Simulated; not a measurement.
# Ti3Hg: one candidate structure, part 2 of 3

Aim: relax Ti3Hg from this start, YCd3 type (Cmcm, No. 63), and see where it ends.

DFT PBE, scalar-relativistic, plane waves, PAW.

## Step 3: Rough relaxation on the coarse mesh

The input, input.yaml:

```yaml
crystal:
  lattice:
    - [3.1932893558, -4.9250277628, 0.0]
    - [3.1932893558, 4.9250277628, 0.0]
    - [0.0, 0.0, 4.3855595156]
  atoms:
    - { symbol: Ti, position: [0.1751, 0.8249, 0.25] }
    - { symbol: Ti, position: [0.8249, 0.1751, 0.75] }
    - { symbol: Ti, position: [0.1179, 0.3079, 0.25] }
    - { symbol: Ti, position: [0.8821, 0.6921, 0.75] }
    - { symbol: Ti, position: [0.3079, 0.1179, 0.75] }
    - { symbol: Ti, position: [0.6921, 0.8821, 0.25] }
    - { symbol: Hg, position: [0.6321, 0.3679, 0.25] }
    - { symbol: Hg, position: [0.3679, 0.6321, 0.75] }
basis:
  ecutwfc: 420
kpoints:
  mp_grid: { grid: [4, 4, 4] }
hamiltonian:
  xc: pbe
scf:
  occupations: { method: gaussian, width: 0.1 }
  lower_state_search: "off"
output:
  forces: true
  stress: true
  eigenvalues: true
relax:
  adjacent_minimum: "off"
  f_tol: 0.04
  max_steps: 70
  cell: { stress_tol: 0.4 }
```

On the command line:

```bash
> dft run input.yaml --threads 1 --pin off --max-ram 2560MiB --backend cpu --events-out ev --progress --plain --runs-dir out
```

The log of the run:

```text
Warning: RAYON_NUM_THREADS=1 ignored (pool sized by the plan → 1); use --threads N
Engine: dft, aarch64-unknown-linux-gnu
Pseudopotentials: kind: paw
Pseudopotential: Ti, paw, valence charge 12, recommended cutoff 420 eV (normal), Ti.paw
Pseudopotential: Hg, paw, valence charge 20, recommended cutoff 420 eV (normal), Hg.paw
Functional definition: PBE
  parameter kappa = 0.804
  parameter beta = 0.06672455060314922
  exchange = pbe_x(kappa = kappa, mu = beta*pi^2/3)
  correlation = pbe_c(beta = beta)
Crystal: 8 atoms, lattice volume = 137.944 Å³
Basis set: ecut = 420 eV, 2689 PW (Γ), exchange–correlation on 80×80×60 points (8 copies of the dense FFT grid, shifted against one another)
Bands: 68, of which v1, the nominal top of the filled ones, is band 56 counted from 1 (55 counted from 0)
Symmetry: 8 space group operations
Space group: Cmcm (ITA 63), of the structure as read, at distance tolerance 5.2e-5 Å
k-points: 21 of 64
Non-local potential: Ti, projectors of the file, l = 0: 3, l = 1: 2, l = 2: 3, l = 3: 1
Non-local potential: Hg, projectors of the file, l = 0: 3, l = 1: 2, l = 2: 2, l = 3: 1
PAW form: soft (Blöchl's): semilocal exchange-correlation on the pseudo side does not see the compensation charge
PAW one-centre angular grid: Ti, 590 points (default); XC on 64 Gauss nodes
PAW one-centre angular grid: Hg, 590 points (default); XC on 64 Gauss nodes
Initial density: superposition of atomic densities (neutral atoms: chi_scale 0, normalization atom), corrected by the library's trained network
Initial wavefunctions: pseudopotential atomic-orbital guess
Functional: x = pbe(κ = 0.804, μ = 0.2195149727645171), c = pbe(β = 0.06672455060314922)
SCF iter   1: F=—  HF=-42623.946893 eV  |F-HF|=—  |Δ(HF+E_count)|=         —  Δρ=8.63e-3  dr2=1.60e-1  ethr=1.77e-3  ⟨swp⟩=5.0  Hψ=4624  notcnv=0
preconditioner: auto → Kerker (q_TF=auto, 2.635 Å⁻¹)  [metal: Δε(μ)=0.035 eV  Ē_g=5.509 eV  σ=0.100 eV  W_gap=0.19  n_scr=44 (ndim 8)  ℏωp=21.9 eV  f_vac=0.000  D(μ)=15.21/eV (n_scr^D=208)]
SCF iter   2: F=—  HF=-42623.926422 eV  |F-HF|=—  |Δ(HF+E_count)|=   2.05e-2  Δρ=4.57e-3  dr2=6.29e-2  ethr=1.43e-4  ⟨swp⟩=1.0  Hψ=1664  notcnv=0
SCF iter   3: F=—  HF=-42623.914773 eV  |F-HF|=—  |Δ(HF+E_count)|=   1.16e-2  Δρ=8.95e-4  dr2=2.42e-3  ethr=5.62e-5  ⟨swp⟩=2.0  Hψ=1614  notcnv=0
SCF iter   4: F=—  HF=-42623.914336 eV  |F-HF|=—  |Δ(HF+E_count)|=   4.38e-4  Δρ=2.80e-4  dr2=1.78e-4  ethr=2.16e-6  ⟨swp⟩=2.0  Hψ=1631  notcnv=0
SCF iter   5: F=—  HF=-42623.914300 eV  |F-HF|=—  |Δ(HF+E_count)|=   3.56e-5  Δρ=8.50e-5  dr2=1.22e-5  ethr=1.59e-7  ⟨swp⟩=2.0  Hψ=1647  notcnv=0
SCF iter   6: F=—  HF=-42623.914192 eV  |F-HF|=—  |Δ(HF+E_count)|=   1.08e-4  Δρ=1.92e-5  dr2=4.52e-7  ethr=1.09e-8  ⟨swp⟩=2.0  Hψ=1691  notcnv=0
SCF iter   7: F=-42623.914192 eV  HF=-42623.914192 eV  |F-HF|=1.18e-8  |Δ(HF+E_count)|=   1.34e-8  Δρ=4.80e-6  dr2=2.79e-8  ethr=8.93e-11  ⟨swp⟩=9.5  Hψ=5420  notcnv=0
SCF 1 converged in 7 iterations: F = -42623.914192 eV  dr2 = 2.79e-8
relax step   1: F+E_penalty+E_count = -42623.91419175 eV  Δ(F+E_penalty+E_count) = +0.000e0 eV  max|allowed force component| = 5.480e-1 eV/Å  Δτ_max = 0.0000 Å  P = +5.893 GPa  Ω = 137.944 Å³  (7 SCF iters, dr2 threshold 1.00e-7 eV, accepted)
Crystal: 8 atoms, lattice volume = 146.423 Å³
Basis set: ecut = 420 eV, 2881 PW (Γ), exchange–correlation on 80×80×60 points (8 copies of the dense FFT grid, shifted against one another)
Initial density: handed on by an earlier stage of this run
Initial wavefunctions: those handed on with the density
iter 1 solved again at ethr=1.09e-3 eV; its pass at ethr=3.10e-3 eV (dr2=1.22e0 eV) is discarded
SCF iter   1: F=—  HF=-42624.681730 eV  |F-HF|=—  |Δ(HF+E_count)|=         —  Δρ=1.70e-2  dr2=1.23e0  ethr=1.09e-3  ⟨swp⟩=1.0  Hψ=7116  notcnv=0
preconditioner: auto → Kerker (q_TF=auto, 2.609 Å⁻¹)  [metal: Δε(μ)=0.018 eV  Ē_g=5.489 eV  σ=0.100 eV  W_gap=0.10  n_scr=44 (ndim 8)  ℏωp=21.3 eV  f_vac=0.000  D(μ)=14.85/eV (n_scr^D=200)]
SCF iter   2: F=—  HF=-42624.525209 eV  |F-HF|=—  |Δ(HF+E_count)|=   1.57e-1  Δρ=8.96e-3  dr2=4.06e-1  ethr=1.09e-3  ⟨swp⟩=2.0  Hψ=1678  notcnv=0
SCF iter   3: F=—  HF=-42624.450061 eV  |F-HF|=—  |Δ(HF+E_count)|=   7.51e-2  Δρ=1.95e-3  dr2=9.84e-3  ethr=3.62e-4  ⟨swp⟩=2.0  Hψ=2106  notcnv=0  defer=3
SCF iter   4: F=—  HF=-42624.448366 eV  |F-HF|=—  |Δ(HF+E_count)|=   1.70e-3  Δρ=5.26e-4  dr2=1.20e-3  ethr=8.79e-6  ⟨swp⟩=2.0  Hψ=1854  notcnv=0  defer=3
SCF iter   5: F=—  HF=-42624.448148 eV  |F-HF|=—  |Δ(HF+E_count)|=   2.18e-4  Δρ=1.86e-4  dr2=6.88e-5  ethr=1.07e-6  ⟨swp⟩=2.0  Hψ=1777  notcnv=0  defer=3
SCF iter   6: F=—  HF=-42624.447744 eV  |F-HF|=—  |Δ(HF+E_count)|=   4.04e-4  Δρ=5.30e-5  dr2=5.00e-6  ethr=6.14e-8  ⟨swp⟩=2.0  Hψ=1806  notcnv=0  defer=3
SCF iter   7: F=-42624.447744 eV  HF=-42624.447744 eV  |F-HF|=1.72e-7  |Δ(HF+E_count)|=   1.40e-7  Δρ=1.30e-5  dr2=3.14e-7  ethr=7.14e-10  ⟨swp⟩=9.7  Hψ=6228  notcnv=0
SCF 2 converged in 7 iterations: F = -42624.447744 eV  dr2 = 3.14e-7
relax step   2: F+E_penalty+E_count = -42624.44774367 eV  Δ(F+E_penalty+E_count) = -5.336e-1 eV  max|allowed force component| = 4.200e-1 eV/Å  Δτ_max = 0.1182 Å  P = -1.506 GPa  Ω = 146.423 Å³  energy of the carried Pulay correction = -1.649e-3 eV  (7 SCF iters, dr2 threshold 8.00e-7 eV, accepted)
Crystal: 8 atoms, lattice volume = 145.377 Å³
Basis set: ecut = 420 eV, 2849 PW (Γ), exchange–correlation on 80×80×60 points (8 copies of the dense FFT grid, shifted against one another)
iter 1 solved again at ethr=1.60e-3 eV; its pass at ethr=3.10e-3 eV (dr2=1.80e0 eV) is discarded
SCF iter   1: F=—  HF=-42625.215791 eV  |F-HF|=—  |Δ(HF+E_count)|=         —  Δρ=2.18e-2  dr2=1.81e0  ethr=1.60e-3  ⟨swp⟩=1.0  Hψ=7868  notcnv=0
preconditioner: auto → Kerker (q_TF=auto, 2.612 Å⁻¹)  [metal: Δε(μ)=0.024 eV  Ē_g=5.253 eV  σ=0.100 eV  W_gap=0.14  n_scr=44 (ndim 8)  ℏωp=21.3 eV  f_vac=0.000  D(μ)=14.09/eV (n_scr^D=180)]
SCF iter   2: F=—  HF=-42625.006595 eV  |F-HF|=—  |Δ(HF+E_count)|=   2.09e-1  Δρ=1.08e-2  dr2=5.16e-1  ethr=1.60e-3  ⟨swp⟩=1.8  Hψ=1537  notcnv=0
SCF iter   3: F=—  HF=-42624.914767 eV  |F-HF|=—  |Δ(HF+E_count)|=   9.18e-2  Δρ=2.23e-3  dr2=1.18e-2  ethr=4.61e-4  ⟨swp⟩=2.3  Hψ=2261  notcnv=0  defer=2
SCF iter   4: F=—  HF=-42624.912680 eV  |F-HF|=—  |Δ(HF+E_count)|=   2.09e-3  Δρ=5.29e-4  dr2=1.25e-3  ethr=1.05e-5  ⟨swp⟩=2.0  Hψ=1767  notcnv=0  defer=2
SCF iter   5: F=—  HF=-42624.912471 eV  |F-HF|=—  |Δ(HF+E_count)|=   2.09e-4  Δρ=1.67e-4  dr2=3.95e-5  ethr=1.12e-6  ⟨swp⟩=2.0  Hψ=1916  notcnv=0  defer=2
SCF iter   6: F=—  HF=-42624.912017 eV  |F-HF|=—  |Δ(HF+E_count)|=   4.54e-4  Δρ=4.88e-5  dr2=3.72e-6  ethr=3.53e-8  ⟨swp⟩=2.5  Hψ=2405  notcnv=0  defer=2
SCF iter   7: F=-42624.912017 eV  HF=-42624.912017 eV  |F-HF|=7.14e-8  |Δ(HF+E_count)|=   2.90e-7  Δρ=1.15e-5  dr2=1.90e-7  ethr=7.14e-10  ⟨swp⟩=9.2  Hψ=6752  notcnv=0
SCF 3 converged in 7 iterations: F = -42624.912017 eV  dr2 = 1.90e-7
relax step   3: F+E_penalty+E_count = -42624.91201713 eV  Δ(F+E_penalty+E_count) = -4.643e-1 eV  max|allowed force component| = 3.828e-1 eV/Å  Δτ_max = 0.1435 Å  P = -1.611 GPa  Ω = 145.377 Å³  energy of the carried Pulay correction = -1.451e-3 eV  (7 SCF iters, dr2 threshold 8.00e-7 eV, accepted)
[... 12 lines left out ...]
relax step   4: F+E_penalty+E_count = -42624.98119695 eV  Δ(F+E_penalty+E_count) = -6.918e-2 eV  max|allowed force component| = 1.532e-1 eV/Å  Δτ_max = 0.1146 Å  P = +0.948 GPa  Ω = 141.365 Å³  energy of the carried Pulay correction = -6.773e-4 eV  (7 SCF iters, dr2 threshold 8.00e-7 eV, accepted)
[... 11 lines left out ...]
relax step   5: F+E_penalty+E_count = -42625.05415473 eV  Δ(F+E_penalty+E_count) = -7.296e-2 eV  max|allowed force component| = 6.358e-2 eV/Å  Δτ_max = 0.0622 Å  P = -0.137 GPa  Ω = 142.642 Å³  energy of the carried Pulay correction = -9.260e-4 eV  (6 SCF iters, dr2 threshold 8.00e-7 eV, accepted)
[... 12 lines left out ...]
relax step   6: F+E_penalty+E_count = -42625.05655121 eV  Δ(F+E_penalty+E_count) = -2.396e-3 eV  max|allowed force component| = 7.924e-3 eV/Å  Δτ_max = 0.0105 Å  P = +0.046 GPa  Ω = 142.416 Å³  energy of the carried Pulay correction = -8.822e-4 eV  (6 SCF iters, dr2 threshold 6.14e-7 eV, accepted)
Basis set: ecut = 420 eV, 2789 PW (Γ), exchange–correlation on 80×80×72 points (8 copies of the dense FFT grid, shifted against one another)
Initial wavefunctions: pseudopotential atomic-orbital guess (no wavefunctions were taken with the density)
iter 1 solved again at ethr=2.95e-7 eV; its pass at ethr=3.10e-3 eV (dr2=3.30e-4 eV) is discarded
SCF iter   1: F=—  HF=-42625.063416 eV  |F-HF|=—  |Δ(HF+E_count)|=         —  Δρ=5.44e-4  dr2=1.91e-5  ethr=2.95e-7  ⟨swp⟩=3.1  Hψ=7805  notcnv=0
preconditioner: auto → Kerker (q_TF=auto, 2.621 Å⁻¹)  [metal: Δε(μ)=0.035 eV  Ē_g=5.391 eV  σ=0.100 eV  W_gap=0.19  n_scr=46 (ndim 8)  ℏωp=21.6 eV  f_vac=0.000  D(μ)=13.08/eV (n_scr^D=150)]
SCF iter   2: F=—  HF=-42625.064067 eV  |F-HF|=—  |Δ(HF+E_count)|=   6.51e-4  Δρ=2.79e-4  dr2=6.20e-6  ethr=1.70e-8  ⟨swp⟩=2.3  Hψ=2309  notcnv=0
SCF iter   3: F=—  HF=-42625.064303 eV  |F-HF|=—  |Δ(HF+E_count)|=   2.36e-4  Δρ=2.63e-5  dr2=1.29e-7  ethr=5.54e-9  ⟨swp⟩=2.7  Hψ=2454  notcnv=0
SCF iter   4: F=—  HF=-42625.064305 eV  |F-HF|=—  |Δ(HF+E_count)|=   1.56e-6  Δρ=4.06e-6  dr2=1.38e-8  ethr=1.15e-10  ⟨swp⟩=2.0  Hψ=2289  notcnv=0
iter 5 did not close the SCF: its close was put off for the readings that it lacked (scf_convergence_deferred on its scf_iter line)
SCF iter   5: F=-42625.064305 eV  HF=-42625.064305 eV  |F-HF|=1.89e-10  |Δ(HF+E_count)|=   1.24e-8  Δρ=9.19e-7  dr2=1.08e-9  ethr=1.23e-11  ⟨swp⟩=2.0  Hψ=1665  notcnv=0
SCF iter   6: F=-42625.064305 eV  HF=-42625.064305 eV  |F-HF|=4.37e-11  |Δ(HF+E_count)|=  2.91e-11  Δρ=2.13e-7  dr2=5.61e-11  ethr=1.00e-12  ⟨swp⟩=2.5  Hψ=4484  notcnv=0
SCF 7 converged in 6 iterations: F = -42625.064305 eV  dr2 = 5.61e-11
relax step   7: F+E_penalty+E_count = -42625.06430467 eV  Δ(F+E_penalty+E_count) = -7.753e-3 eV  max|allowed force component| = 7.701e-3 eV/Å  Δτ_max = 0.0000 Å  P = +0.193 GPa  Ω = 142.416 Å³  stress off target by 3.91e-1 GPa  SCF on the basis re-selected at this cell (its energy is not comparable with the rows above)  (6 SCF iters)
basis re-selected at this cell: Δ(F+E_penalty+E_count) = -7.753e-3 eV, ΔP = +0.147 GPa vs the last step (what re-selecting the basis moved, of the pressure what is left beyond the Pulay correction that the steps carried, after the strain that the cell walked since its last selection, with what the two solves' SCF thresholds leave and, on support functions, any second-order correction that the steps lacked; it is no measure of the basis error at this ecutwfc). The dense FFT grid was sized anew with the basis: this SCF ran on 40×40×36 points, the steps before it on 40×40×30, so part of this shift can come from that change (see relax.cell in the input reference). This SCF's stress stands 3.91e-1 GPa from its target on what of the cell is left free (relax.cell.stress_tol is 4.00e-1 GPa) and its largest allowed force component is 7.70e-3 eV/Å (relax.f_tol is 4.00e-2 eV/Å): within both
SCF converged after 6 iterations
Free energy (F): -42625.064305 eV
Harris-Foulkes:  -42625.064305 eV  (|F-HF|=4.37e-11)
Internal energy: -42624.998919 eV  (E = F + TS)
E sigma→0 (E₀):  -42625.031612 eV
Entropy (-TS):   -0.065386 eV (-8.173 meV/atom)
Fermi energy:    14.969691 eV
--- Per-component energies (eV) ---
  E_band       = -1620.857292
  E_kinetic    = 2841.470453
  E_local      = -9689.587197  (includes V_loc(G=0)·N_el)
  E_nonlocal   = 187.327153
  E_hartree    = 4100.290678
  E_xc         = -1029.312182
  E_vxc        = -1261.454306  (∫ρ·V_xc dr)
  E_paw        = -26169.038266  (= ΣΔE_a)
  E_vpaw       = -1899.197248  (= ΣTr[D̂ρ^β])
  E_aug_tail   = 0.002539  (compensation charges beyond the density's cutoff)
  E_ewald      = -12866.152098
  E_smearing   = -0.065386  (= −TS)
  E_closure    = -0.000000  (closes the sum)
  Σ components = -42625.064305   (vs F -42625.064305, Δ=0.00e0)
--- Forces (eV/Å), atoms counted from 1 ---
  atom   1  Ti     0.00000000    -0.00416943     0.00000000
  atom   2  Ti    -0.00000000     0.00416943     0.00000000
  atom   3  Ti     0.00770117     0.00383186     0.00000000
  atom   4  Ti    -0.00770117    -0.00383186     0.00000000
  atom   5  Ti     0.00770117    -0.00383186     0.00000000
  atom   6  Ti    -0.00770117     0.00383186     0.00000000
  atom   7  Hg    -0.00000000    -0.00014830     0.00000000
  atom   8  Hg     0.00000000     0.00014830     0.00000000
  max |Σ_I F_I| component: 1.73e-18 eV/Å
--- Stress (GPa, compression-positive) ---
        0.090195      -0.000000      -0.000000
       -0.000000       0.097662       0.000000
       -0.000000       0.000000       0.390914
  P = ⅓ Tr σ = 0.1929 GPa (1.929 kbar)
--- Band table (eV; the first three rows and the last of 21) ---
  k-point 0: bands = ["-100.4462", "-100.4462", "-48.8465", "-48.8464", "-48.8461", "-48.8461", "-48.8334", "-48.8330", "-41.8024", "-41.7307", "-41.7268", "-41.7195", "-41.6919", "-41.6851", "-18.2721", "-18.2607", "-18.1742", "-18.1582", "-18.1568", "-18.1196", "-18.1169", "-18.0975", "-18.0936", "-17.9835", "-17.9011", "-17.8936", "-17.8544", "-17.8441", "-17.7805", "-17.7781", "-17.7738", "-17.7674", "6.9801", "7.3586", "7.4045", "7.4064", "7.4464", "7.4485", "7.4724", "7.4767", "7.5618", "7.8080", "7.8096", "9.6956", "12.8535", "12.9117", "13.5149", "13.5182", "13.5877", "13.6137", "13.6752", "14.4385", "14.4390", "14.5665", "14.8531", "14.9130", "14.9160", "14.9732", "15.5037", "15.5876", "15.6544", "15.7364", "15.7818", "17.2552", "17.2702", "17.3360", "17.3546", "17.4527"]
  k-point 1: bands = ["-100.4462", "-100.4462", "-48.8464", "-48.8464", "-48.8462", "-48.8461", "-48.8334", "-48.8331", "-41.7917", "-41.7406", "-41.7217", "-41.7150", "-41.6970", "-41.6903", "-18.2664", "-18.2540", "-18.2097", "-18.2083", "-18.1606", "-18.1576", "-18.1356", "-18.0083", "-18.0063", "-17.9648", "-17.8980", "-17.8928", "-17.8867", "-17.8735", "-17.7809", "-17.7799", "-17.7737", "-17.7695", "7.3178", "7.3180", "7.3348", "7.3872", "7.3882", "7.4061", "7.6255", "7.6281", "7.6579", "7.7646", "7.7653", "9.4411", "12.3052", "12.6372", "13.4929", "13.7073", "13.7322", "13.9041", "13.9102", "14.5393", "14.5420", "14.5948", "14.6834", "14.7734", "14.7827", "15.5544", "15.5945", "15.7742", "15.7943", "15.8544", "15.9554", "17.1156", "17.1196", "17.1287", "17.1961", "17.2020"]
  k-point 2: bands = ["-100.4462", "-100.4462", "-48.8463", "-48.8463", "-48.8462", "-48.8462", "-48.8333", "-48.8333", "-41.7660", "-41.7660", "-41.7094", "-41.7094", "-41.7028", "-41.7028", "-18.2559", "-18.2559", "-18.2144", "-18.2144", "-18.2116", "-18.2116", "-18.0227", "-18.0227", "-17.9214", "-17.9214", "-17.9168", "-17.9168", "-17.9155", "-17.9155", "-17.7821", "-17.7821", "-17.7732", "-17.7732", "7.3186", "7.3186", "7.3186", "7.3186", "7.4797", "7.4797", "7.7088", "7.7088", "7.7118", "7.7118", "8.5668", "8.5668", "11.8838", "11.8838", "14.1041", "14.1041", "14.1274", "14.1274", "14.3867", "14.3867", "14.7254", "14.7254", "14.7257", "14.7257", "15.1730", "15.1730", "15.5434", "15.5434", "15.5677", "15.5677", "16.7746", "16.7746", "17.0120", "17.0120", "17.0182", "17.0182"]
  k-point 20: bands = ["-100.4462", "-100.4462", "-48.8463", "-48.8463", "-48.8463", "-48.8463", "-48.8333", "-48.8333", "-41.7486", "-41.7486", "-41.7202", "-41.7202", "-41.7093", "-41.7093", "-18.2265", "-18.2265", "-18.1484", "-18.1484", "-18.1317", "-18.1317", "-18.0020", "-18.0020", "-17.9822", "-17.9822", "-17.9376", "-17.9376", "-17.9100", "-17.9100", "-17.8868", "-17.8868", "-17.8012", "-17.8012", "7.4658", "7.4658", "7.4782", "7.4782", "7.5653", "7.5653", "7.6530", "7.6530", "7.7221", "7.7221", "9.3336", "9.3336", "11.4250", "11.4250", "13.0914", "13.0914", "13.6230", "13.6230", "14.0189", "14.0189", "14.5352", "14.5352", "14.8425", "14.8425", "14.9980", "14.9980", "15.5547", "15.5547", "15.5796", "15.5796", "16.5253", "16.5253", "16.8031", "16.8031", "16.9615", "16.9615"]
--- Relaxed structure (6 steps of the walk, 6 accepted, 1 SCFs on fresh bases) ---
  F+E_penalty+E_count = -42625.06430467 eV   max|allowed force component| = 7.701e-3 eV/Å   (the final SCF, on the basis selected at the relaxed cell)
  cell:  # Å, volume = 142.4163 Å³
    - [2.919056586925512, -5.037648037697356, 0.0]
    - [2.919056586925512, 5.037648037697356, 0.0]
    - [0.0, 0.0, 4.842386996618599]
  atoms:
    - { symbol: Ti, position: [0.16327393720074784, 0.8367260627992521, 0.25] }
    - { symbol: Ti, position: [0.8367260627992521, 0.16327393720074784, 0.7500000000000001] }
    - { symbol: Ti, position: [0.16564437934789278, 0.33117133635178114, 0.25] }
    - { symbol: Ti, position: [0.8343556206521072, 0.668828663648219, 0.7500000000000001] }
    - { symbol: Ti, position: [0.33117133635178114, 0.16564437934789278, 0.7500000000000001] }
    - { symbol: Ti, position: [0.668828663648219, 0.8343556206521072, 0.25] }
    - { symbol: Hg, position: [0.6669908421447887, 0.33300915785521135, 0.25] }
    - { symbol: Hg, position: [0.33300915785521135, 0.6669908421447887, 0.7500000000000001] }
```

Wall time 1.7 min (1 thread of Arm Neoverse V1, shared host); peak memory 0.5 GiB.

Step by step:

| step | energy from step 1 (eV/cell) | largest force component (eV/Å) | pressure (GPa) | volume (Å³) |
| --- | --- | --- | --- | --- |
| 1 | 0.0000 | 0.5480 | 5.89 | 137.94 |
| 2 | -0.5336 | 0.4200 | -1.51 | 146.42 |
| 3 | -0.9978 | 0.3828 | -1.61 | 145.38 |
| 4 | -1.0670 | 0.1532 | 0.95 | 141.36 |
| 5 | -1.1400 | 0.0636 | -0.14 | 142.64 |
| 6 | -1.1424 | 0.0079 | 0.05 | 142.42 |
| 7 | -1.1501 | 0.0077 | 0.19 | 142.42 |

Step 1 is the start. Step 7 repeats the geometry before it on a plane-wave basis chosen anew for that cell, so its energy need not be comparable with the rows above.

Lengths and angles in the start's conventional setting:

|  | before | after | change |
| --- | --- | --- | --- |
| a (Å) | 6.387 | 5.838 | -8.6 % |
| b (Å) | 9.850 | 10.075 | +2.3 % |
| c (Å) | 4.386 | 4.842 | +10.4 % |
| volume (Å³/atom) | 17.24 | 17.80 | +3.2 % |
| shortest distance (Å) | 2.698 | 2.872 | +6.4 % |
| space group (0.01 Å) | Cmcm | Cmcm | same |

Forces and stress were held to the start's 8 operations: a distortion of lower symmetry was not tested.

(Continued in part 3 of 3.)
